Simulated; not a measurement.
# Li2CO3: the cost of one run

Program: an electronic-structure code. Level of theory: DFT PBE, scalar-relativistic, plane waves, PAW. These are calculated values, not measurements.

### 1 The structure to begin with

Symmetry: C2/c, No. 15, monoclinic system. The conventional cell has a = 8.359 Å, b = 4.973 Å, c = 6.198 Å, α = 90.00°, β = 114.83°, γ = 90.00°. Around Li (site symmetry 1) lie 4 O at 1.89 to 2.03 Å. Around C (site symmetry 2) lie 3 O at 1.27 to 1.29 Å. Around O (site symmetry 2) lie 1 C at 1.27 Å and 2 Li at 1.89 Å. Around O (site symmetry 1) lie 1 C at 1.29 Å and 3 Li at 1.95 to 2.03 Å.

Structure file:

```
Li C O
1.0
     4.17965   -2.48625    0.00000
     4.17965    2.48625    0.00000
    -2.60250    0.00000    5.62459
Li C O
4 2 6
Cartesian
  4.9520 -0.2566 1.8809
  2.1061 -0.2566 0.9314
  0.8048 0.2566 3.7437
  3.6507 0.2566 4.6932
  2.2278 -2.1596 4.2184
  3.5290 2.1596 1.4061
  2.2278 -0.8886 4.2184
  3.5290 0.8886 1.4061
  -0.8954 -0.3158 4.5711
  5.3510 -0.3158 3.8658
  6.6522 0.3158 1.0535
  0.4058 0.3158 1.7588
```

This is candidate A: structure reported for this formula (C2/c, No. 15).

(A quick probe on a coarse mesh, which set the mesh and smearing, is not shown.)

### 3 Rough relaxation on the coarse mesh (candidate A)

Contents of input.yaml:

```yaml
crystal:
  lattice:
    - [4.17965, -2.48625, 0.0]
    - [4.17965, 2.48625, 0.0]
    - [-2.6025, 0.0, 5.62459]
  atoms:
    - { symbol: Li, position: [0.7481, 0.6449, 0.3344] }
    - { symbol: Li, position: [0.3551, 0.2519, 0.1656] }
    - { symbol: Li, position: [0.2519, 0.3551, 0.6656] }
    - { symbol: Li, position: [0.6449, 0.7481, 0.8344] }
    - { symbol: C, position: [0.9343, 0.0657, 0.75] }
    - { symbol: C, position: [0.0657, 0.9343, 0.25] }
    - { symbol: O, position: [0.6787, 0.3213, 0.75] }
    - { symbol: O, position: [0.3213, 0.6787, 0.25] }
    - { symbol: O, position: [0.2094, 0.0824, 0.8127] }
    - { symbol: O, position: [0.9176, 0.7906, 0.6873] }
    - { symbol: O, position: [0.7906, 0.9176, 0.1873] }
    - { symbol: O, position: [0.0824, 0.2094, 0.3127] }
basis:
  ecutwfc: 420
kpoints:
  mp_grid: { grid: [4, 4, 4] }
hamiltonian:
  xc: pbe
scf:
  occupations: { method: gaussian, width: 0.1 }
  lower_state_search: "off"
output:
  forces: true
  stress: true
  eigenvalues: true
relax:
  adjacent_minimum: "off"
  f_tol: 0.04
  max_steps: 70
  cell: { stress_tol: 0.4 }
```

The run is started by

```console
$ dft run input.yaml --threads 1 --pin off --max-ram 2560MiB --backend cpu --events-out ev --progress --plain --runs-dir out
```

Q: Estimate wall time and peak memory on 1 thread of Intel Xeon Platinum 8259CL at 2.50GHz (Skylake/Cascade Lake), shared host.

About 47 s, with a peak of 0.48 GiB.
